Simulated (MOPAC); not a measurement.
# PM3 run of C8H6BF3Se (SMILES CC#CB1C=CC=C(C(F)(F)F)[Se]1), part 2 of 2

MOPAC 23.2.5.

## 3. The doublet cation: a geometry optimisation at PM3

input.mop

```
cycles=600 doublet disp charge=1 gnorm=0.05 pm3 aux(precision=6) t=10m threads=1
C8H6BF3Se

C     -4.500897 1     0.771194 1    -0.117156 1
C     -3.122206 1     0.395808 1    -0.072725 1
C     -1.960118 1     0.085571 1    -0.035071 1
B     -0.562869 1    -0.261473 1     0.008307 1
C      0.003611 1    -1.622784 1     0.088956 1
C      1.327656 1    -1.906384 1     0.127216 1
C      2.397292 1    -0.947843 1     0.096448 1
C      2.208276 1     0.377229 1     0.024572 1
C      3.331131 1     1.390537 1    -0.008191 1
F      4.173138 1     1.246059 1    -1.057110 1
F      4.136039 1     1.356244 1     1.078553 1
F      2.900020 1     2.669072 1    -0.081644 1
Se     0.541965 1     1.198472 1    -0.047279 1
H     -4.632498 1     1.707883 1    -0.675452 1
H     -4.889222 1     0.920030 1     0.899645 1
H     -5.102332 1    -0.008337 1    -0.603800 1
H     -0.694638 1    -2.469693 1     0.120430 1
H      1.649003 1    -2.956180 1     0.187376 1
H      3.423050 1    -1.342088 1     0.134841 1
```

Command:

```
$ mopac input.mop
```

input.out:

```text
MOPAC v23.2.5
PM3 CALCULATION RESULTS

 *  PM3        - The PM3 Hamiltonian to be used
 *  DOUBLET    - SPIN STATE DEFINED AS A DOUBLET
 *
 *
 *
 *                 CHARGE ON SYSTEM = +1
 *
 *
 *
 *  THREADS=1  - MULTI-THREADING NOT USED
 *  CYCLES=    - DO A MAXIMUM OF 600 STEPS
 *  GNORM      - EXIT WHEN GRADIENT NORM DROPS BELOW 0.050
 *  AUX        - OUTPUT AUXILIARY INFORMATION
 *  DISP       - PRINT DISPERSION AND HYDROGEN BOND ENERGIES
cycles=600 doublet disp charge=1 gnorm=0.05 pm3 aux(precision=6) t=10m threads=1
 C8H6BF3Se

   ATOM   CHEMICAL          X               Y               Z
  NUMBER   SYMBOL      (ANGSTROMS)     (ANGSTROMS)     (ANGSTROMS)

     1       C         -4.50089700  *   0.77119400  *  -0.11715600  *
     2       C         -3.12220600  *   0.39580800  *  -0.07272500  *
     3       C         -1.96011800  *   0.08557100  *  -0.03507100  *
     4       B         -0.56286900  *  -0.26147300  *   0.00830700  *
     5       C          0.00361100  *  -1.62278400  *   0.08895600  *
     6       C          1.32765600  *  -1.90638400  *   0.12721600  *
     7       C          2.39729200  *  -0.94784300  *   0.09644800  *
     8       C          2.20827600  *   0.37722900  *   0.02457200  *
     9       C          3.33113100  *   1.39053700  *  -0.00819100  *
    10       F          4.17313800  *   1.24605900  *  -1.05711000  *
    11       F          4.13603900  *   1.35624400  *   1.07855300  *
    12       F          2.90002000  *   2.66907200  *  -0.08164400  *
    13      Se          0.54196500  *   1.19847200  *  -0.04727900  *
    14       H         -4.63249800  *   1.70788300  *  -0.67545200  *
    15       H         -4.88922200  *   0.92003000  *   0.89964500  *
    16       H         -5.10233200  *  -0.00833700  *  -0.60380000  *
    17       H         -0.69463800  *  -2.46969300  *   0.12043000  *
    18       H          1.64900300  *  -2.95618000  *   0.18737600  *
    19       H          3.42305000  *  -1.34208800  *   0.13484100  *

          CARTESIAN COORDINATES

    NO.       ATOM           X           Y           Z

     1         C         -4.5009      0.7712     -0.1172
     2         C         -3.1222      0.3958     -0.0727
     3         C         -1.9601      0.0856     -0.0351
     4         B         -0.5629     -0.2615      0.0083
     5         C          0.0036     -1.6228      0.0890
     6         C          1.3277     -1.9064      0.1272
     7         C          2.3973     -0.9478      0.0964
     8         C          2.2083      0.3772      0.0246
     9         C          3.3311      1.3905     -0.0082
    10         F          4.1731      1.2461     -1.0571
    11         F          4.1360      1.3562      1.0786
    12         F          2.9000      2.6691     -0.0816
    13        Se          0.5420      1.1985     -0.0473
    14         H         -4.6325      1.7079     -0.6755
    15         H         -4.8892      0.9200      0.8996
    16         H         -5.1023     -0.0083     -0.6038
    17         H         -0.6946     -2.4697      0.1204
    18         H          1.6490     -2.9562      0.1874
    19         H          3.4230     -1.3421      0.1348

           Empirical Formula: C8 H6 B F3 Se  =    19 atoms

      MOLECULAR POINT GROUP   :   C1

 DOUBLET STATE CALCULATION

          UHF CALCULATION, NO. OF ALPHA ELECTRONS =   34
                           NO. OF BETA  ELECTRONS =   33

          Geometry optimization using EF

          DIAGONAL MATRIX USED AS START HESSIAN

 CYCLE:     1 TIME:   0.047 TIME LEFT: 10.00M  GRAD.:   147.525 HEAT:  100.9867
 CYCLE:     2 TIME:   0.039 TIME LEFT: 10.00M  GRAD.:    74.496 HEAT:  98.72888
 CYCLE:     3 TIME:   0.016 TIME LEFT: 10.00M  GRAD.:    43.129 HEAT:  97.85236
 CYCLE:     4 TIME:   0.023 TIME LEFT: 10.00M  GRAD.:    31.622 HEAT:  97.52113
 CYCLE:     5 TIME:   0.031 TIME LEFT: 10.00M  GRAD.:    17.510 HEAT:  97.35960
 CYCLE:     6 TIME:   0.023 TIME LEFT: 10.00M  GRAD.:     8.319 HEAT:  97.28288
 CYCLE:     7 TIME:   0.023 TIME LEFT: 10.00M  GRAD.:     7.180 HEAT:  97.25832
 CYCLE:     8 TIME:   0.008 TIME LEFT: 10.00M  GRAD.:    12.816 HEAT:  97.25323
 CYCLE:     9 TIME:   0.016 TIME LEFT: 10.00M  GRAD.:    11.210 HEAT:  97.22822
 CYCLE:    10 TIME:   0.008 TIME LEFT: 10.00M  GRAD.:    12.352 HEAT:  97.22082
[... 207 lines of further cycles ...]
 CYCLE:   218 TIME:   0.016 TIME LEFT:  9.95M  GRAD.:     0.157 HEAT:  97.04540
 CYCLE:   219 TIME:   0.008 TIME LEFT:  9.95M  GRAD.:     0.426 HEAT:  97.04593
 CYCLE:   220 TIME:   0.008 TIME LEFT:  9.95M  GRAD.:     0.229 HEAT:  97.04584
 CYCLE:   221 TIME:   0.016 TIME LEFT:  9.95M  GRAD.:     0.522 HEAT:  97.04607
 CYCLE:   222 TIME:   0.016 TIME LEFT:  9.95M  GRAD.:     0.111 HEAT:  97.04578
 CYCLE:   223 TIME:   0.008 TIME LEFT:  9.95M  GRAD.:     0.095 HEAT:  97.04580
 CYCLE:   224 TIME:   0.008 TIME LEFT:  9.95M  GRAD.:     0.069 HEAT:  97.04580
 CYCLE:   225 TIME:   0.008 TIME LEFT:  9.95M  GRAD.:     0.066 HEAT:  97.04579
 CYCLE:   226 TIME:   0.016 TIME LEFT:  9.95M  GRAD.:     0.068 HEAT:  97.04580
 CYCLE:   227 TIME:   0.008 TIME LEFT:  9.95M  GRAD.:     0.069 HEAT:  97.04579

 HEAT OF FORMATION IS ESSENTIALLY STATIONARY

 -------------------------------------------------------------------------------
 cycles=600 doublet disp charge=1 gnorm=0.05 pm3 aux(precision=6) t=10m threads=1
 C8H6BF3Se

     GEOMETRY OPTIMISED USING EIGENVECTOR FOLLOWING (EF).
     SCF FIELD WAS ACHIEVED

                              PM3 CALCULATION

          FINAL HEAT OF FORMATION =         97.04579 KCAL/MOL =     406.03956 KJ/MOL

          TOTAL ENERGY            =     -60948.02934 KCAL/MOL = ELECTRONIC ENERGY + CORE-CORE REPULSION
          ENERGY OF ATOMS         =      61045.07513 KCAL/MOL
                              SUM =         97.04579 KCAL/MOL
          DISPERSION ENERGY       =          0.00000 KCAL/MOL
                              SUM =         97.04579 KCAL/MOL = FINAL HEAT OF FORMATION

          TOTAL ENERGY            =      -2642.95670 EV
          ELECTRONIC ENERGY       =     -11308.66795 EV
          CORE-CORE REPULSION     =       8665.71125 EV
          COSMO AREA              =        218.05 SQUARE ANGSTROMS
          COSMO VOLUME            =        220.82 CUBIC ANGSTROMS

          GRADIENT NORM           =          0.06880          =       0.01578 PER ATOM
          IONIZATION POTENTIAL    =         14.378845 EV
          ALPHA SOMO LUMO (EV)    =        -14.629 -6.547
          BETA  SOMO LUMO (EV)    =        -14.379 -8.552
          NO. OF ALPHA ELECTRONS  =         34
          NO. OF BETA  ELECTRONS  =         33
          MOLECULAR WEIGHT        =        248.9006         POINT GROUP:  C1

          MOLECULAR DIMENSIONS (Angstroms)

            Atom       Atom       Distance
            H    16    F    11     9.49634
            H    18    F    12     5.53614
            F    10    H    15     3.68396

          SCF CALCULATIONS        =        251

          WALL-CLOCK TIME         =      2.969 SECONDS
          COMPUTATION TIME        =      2.944 SECONDS

   ATOM   CHEMICAL          X               Y               Z
  NUMBER   SYMBOL      (ANGSTROMS)     (ANGSTROMS)     (ANGSTROMS)

     1       C         -4.43753068  *   0.86888044  *  -0.22266680  *
     2       C         -3.09485935  *   0.42928297  *  -0.12587959  *
     3       C         -1.92796349  *   0.04975631  *  -0.04069800  *
     4       B         -0.60432579  *  -0.37926424  *   0.05553931  *
     5       C          0.01562211  *  -1.70146944  *   0.20105359  *
     6       C          1.36409734  *  -1.93925192  *   0.24325512  *
     7       C          2.39851662  *  -0.95197969  *   0.16517706  *
     8       C          2.19001674  *   0.38947724  *   0.04166697  *
     9       C          3.31337888  *   1.42223692  *  -0.03340273  *
    10       F          3.92149233  *   1.45111528  *  -1.23526694  *
    11       F          4.28953208  *   1.22199583  *   0.87228393  *
    12       F          2.85617449  *   2.67415028  *   0.18084910  *
    13      Se          0.53949155  *   1.17079451  *  -0.06034343  *
    14       H         -4.50467957  *   1.94303421  *  -0.45093261  *
    15       H         -4.96408880  *   0.68381767  *   0.72971546  *
    16       H         -4.97431707  *   0.30684540  *  -1.00494816  *
    17       H         -0.65621772  *  -2.57067274  *   0.28497770  *
    18       H          1.71455230  *  -2.97897055  *   0.34989595  *
    19       H          3.44095063  *  -1.31265821  *   0.21503208  *

                             CARTESIAN COORDINATES

   1    C       -4.437530677     0.868880441    -0.222666800
   2    C       -3.094859347     0.429282972    -0.125879592
   3    C       -1.927963486     0.049756311    -0.040698002
   4    B       -0.604325789    -0.379264240     0.055539309
   5    C        0.015622113    -1.701469437     0.201053593
   6    C        1.364097342    -1.939251923     0.243255115
   7    C        2.398516625    -0.951979692     0.165177063
   8    C        2.190016741     0.389477240     0.041666967
   9    C        3.313378883     1.422236920    -0.033402730
  10    F        3.921492334     1.451115276    -1.235266940
  11    F        4.289532079     1.221995830     0.872283928
  12    F        2.856174488     2.674150279     0.180849102
  13   Se        0.539491552     1.170794505    -0.060343435
  14    H       -4.504679574     1.943034210    -0.450932608
  15    H       -4.964088803     0.683817672     0.729715459
  16    H       -4.974317072     0.306845400    -1.004948164
  17    H       -0.656217723    -2.570672744     0.284977702
  18    H        1.714552295    -2.978970554     0.349895955
  19    H        3.440950627    -1.312658213     0.215032077

           Empirical Formula: C8 H6 B F3 Se  =    19 atoms

      MOLECULAR POINT GROUP   :   C1

          ALPHA EIGENVALUES
 -42.09048 -39.34363 -37.78190 -33.68775 -32.28605 -29.33656 -28.22696 -27.94715
 -26.57540 -25.40771 -24.01078 -22.75520 -22.30826 -22.29363 -21.33153 -21.31232
 -20.99532 -20.38942 -20.34869 -20.03162 -19.68787 -19.53603 -19.36134 -19.33068
 -18.99836 -18.73151 -18.65010 -17.78904 -17.08817 -16.33922 -16.33110 -16.14439
 -14.76970 -14.62918  -6.54686  -6.01432  -5.22756  -5.01936  -3.11285  -2.91422
  -2.72140  -2.14683  -1.87749  -1.75164  -1.14297  -0.89474  -0.82705  -0.59056
  -0.55056  -0.42209  -0.23850  -0.01934   0.03487   0.15738   0.18304   0.85344
   1.02254   1.71934

           BETA EIGENVALUES
 -42.05760 -39.12611 -37.78309 -33.52652 -32.13841 -29.03661 -28.19444 -27.95885
 -26.32790 -24.43547 -23.91448 -22.74325 -22.29217 -22.26891 -21.30252 -21.02043
 -20.77364 -20.35750 -20.19872 -19.90368 -19.67638 -19.33570 -19.33245 -19.04927
 -18.93513 -18.57564 -17.94393 -17.66896 -16.97082 -15.81028 -15.70638 -14.98154
 -14.37884  -8.55237  -5.94659  -5.90226  -4.98372  -4.48524  -2.95007  -2.92878
  -2.90858  -2.02435  -1.70580  -1.61635  -1.09019  -0.87901  -0.83061  -0.61644
  -0.56819  -0.45716  -0.21572   0.04311   0.10342   0.17372   0.22938   0.87158
   1.03092   1.77289

              NET ATOMIC CHARGES AND DIPOLE CONTRIBUTIONS

  ATOM NO.   TYPE          CHARGE      No. of ELECS.   s-Pop       p-Pop
    1          C          -0.043962        4.0440     1.10251     2.94146
    2          C           0.162604        3.8374     1.22746     2.60994
    3          C          -0.129587        4.1296     1.17223     2.95736
    4          B          -0.160511        3.1605     0.94340     2.21711
    5          C          -0.029309        4.0293     1.15950     2.86981
    6          C          -0.021545        4.0215     1.19164     2.82991
    7          C           0.089975        3.9100     1.18591     2.72412
    8          C          -0.333989        4.3340     1.24514     3.08885
    9          C           0.423979        3.5760     1.14426     2.43176
   10          F          -0.107829        7.1078     1.76815     5.33968
   11          F          -0.107020        7.1070     1.76748     5.33954
   12          F          -0.111250        7.1113     1.76973     5.34152
   13         Se           0.623499        5.3765     1.82864     3.54786
   14          H           0.097699        0.9023     0.90230
   15          H           0.114825        0.8852     0.88518
   16          H           0.110704        0.8893     0.88930
   17          H           0.140738        0.8593     0.85926
   18          H           0.135011        0.8650     0.86499
   19          H           0.145967        0.8540     0.85403
 DIPOLE           X         Y         Z       TOTAL
 POINT-CHG.    -8.768    -2.983     0.047     9.262
 HYBRID        -0.079    -1.309     0.153     1.320
 SUM           -8.847    -4.292     0.200     9.835

          ATOMIC ORBITAL ELECTRON POPULATIONS

     Atom    s        px        py        pz
    1  C   1.10251   0.87305   1.03047   1.03794
    2  C   1.22746   0.95355   0.96473   0.69166
    3  C   1.17223   0.96978   1.01797   0.96961
    4  B   0.94340   0.83572   0.83569   0.54570
    5  C   1.15950   0.96179   1.01800   0.89001
    6  C   1.19164   0.93593   0.98957   0.90441
    7  C   1.18591   1.01008   0.90402   0.81002
    8  C   1.24514   0.96813   1.01861   1.10210
    9  C   1.14426   0.81584   0.81291   0.80301
   10  F   1.76815   1.84941   1.97046   1.51980
   11  F   1.76748   1.66282   1.96036   1.71636
   12  F   1.76973   1.90567   1.47829   1.95755
   13 Se   1.82864   1.02244   1.34636   1.17906
   14  H   0.90230
   15  H   0.88518
   16  H   0.88930
   17  H   0.85926
   18  H   0.86499
   19  H   0.85403

                    (SZ)    =    0.500000
                    (S**2)  =    1.175286

          ATOMIC ORBITAL SPIN POPULATIONS

    Atom   Total    s     px     py     pz
         Atomic
    1  C -0.0191 -0.003 -0.014 -0.003  0.001
    2  C  0.2044  0.011  0.004 -0.036  0.225
    3  C  0.0744  0.006  0.003  0.014  0.052
    4  B -0.2751 -0.030 -0.070 -0.103 -0.072
    5  C  0.4631  0.031  0.041  0.040  0.351
    6  C -0.4799 -0.035 -0.043 -0.045 -0.357
    7  C  0.4577  0.032  0.041  0.042  0.343
    8  C -0.4859 -0.044 -0.112 -0.048 -0.282
    9  C  0.0259  0.006  0.010  0.007  0.003
   10  F -0.0046 -0.001 -0.001  0.000 -0.003
   11  F -0.0034 -0.000 -0.002  0.000 -0.001
   12  F  0.0028  0.000  0.001  0.001  0.000
   13 Se  1.0436  0.057  0.158  0.137  0.692
   14  H -0.0023 -0.002
   15  H  0.0269  0.027
   16  H  0.0177  0.018
   17  H -0.0429 -0.043
   18  H  0.0335  0.034
   19  H -0.0366 -0.037

 *                    *
 * JOB ENDED NORMALLY *
 *                    *

 TOTAL JOB TIME:             2.97 SECONDS

 == MOPAC DONE ==
```

It took 3.3 s on 1 thread of Arm Neoverse N1, shared host.

The path in brief:

```
step  energy from the first frame kept (eV)  largest force (eV/Å)
   0                                 0.0000                4.2499
  10                                -0.1644                0.2334
  20                                -0.1670                0.0559
  30                                -0.1682                0.0653
  40                                -0.1698                0.0144
  50                                -0.1699                0.0035
  60                                -0.1699                0.0023
  70                                -0.1699                0.0061
  80                                -0.1700                0.0150
  90                                -0.1701                0.0112
 100                                -0.1699                0.1155
 110                                -0.1703                0.0230
 120                                -0.1705                0.0062
 130                                -0.1705                0.0016
 140                                -0.1705                0.0078
 150                                -0.1706                0.0026
 160                                -0.1706                0.0021
 170                                -0.1706                0.0067
 180                                -0.1707                0.0038
 190                                -0.1707                0.0651
 200                                -0.1708                0.0278
 210                                -0.1709                0.0019
 220                                -0.1709                0.0093
 226                                -0.1709                0.0013
```

After the run. Some bond lengths: C1–C2 1.416 Å, C2–C3 1.230 Å, C3–B4 1.395 Å, B4–C5 1.468 Å, C5–C6 1.370 Å, C6–C7 1.432 Å, C7–C8 1.363 Å, C8–C9 1.528 Å, C9–F10 1.347 Å, C9–F11 1.347 Å, C9–F12 1.350 Å, B4–Se13 1.930 Å, C8–Se13 1.829 Å, C1–H14 1.100 Å, C1–H15 1.104 Å, C1–H16 1.103 Å. Some angles: C1–C2–C3 179.9°, C2–C3–B4 179.9°, C3–B4–C5 133.2°, C3–B4–Se13 108.1°, C5–B4–Se13 118.6°, B4–C5–C6 125.1°, C5–C6–C7 126.1°, C6–C7–C8 125.0°, C7–C8–C9 123.9°, C7–C8–Se13 124.3°.

## 4. Results

This closing draws on all 2 parts.

At PM3:

```
                                                               quantity            value
                                    run 1, PM3: total energy at the end     -97.46689 Eh
                                              run 1, PM3: dipole moment           3.66 D
                                                run 1, PM3: HOMO energy         -9.93 eV
                                                run 1, PM3: LUMO energy         -1.72 eV
                                              run 1, PM3: HOMO–LUMO gap          8.22 eV
                                          run 1, PM3: heat of formation  -116.3 kcal/mol
                                doublet cation: total energy at the end     -97.12687 Eh
                             doublet cation: HOMO energy (over α and β)        -14.38 eV
                             doublet cation: LUMO energy (over α and β)         -8.55 eV
                                      doublet cation: heat of formation    97.0 kcal/mol
                                                   doublet cation: ⟨S²⟩            1.175
adiabatic ionisation energy (to the doublet cation, no zero-point term)         9.252 eV
```

**Reading.** The adiabatic ionisation energy (to the doublet cation, no zero-point term) is 9.25 eV (213 kcal/mol). The optimisation (run 1, PM3) took 108 steps and changed the energy by -0.388 eV. ⟨S²⟩ (doublet cation) is 1.18 where a pure doublet has 0.75: the reference is spin-contaminated. The optimisation (doublet cation) took 226 steps and changed the energy by -0.171 eV.
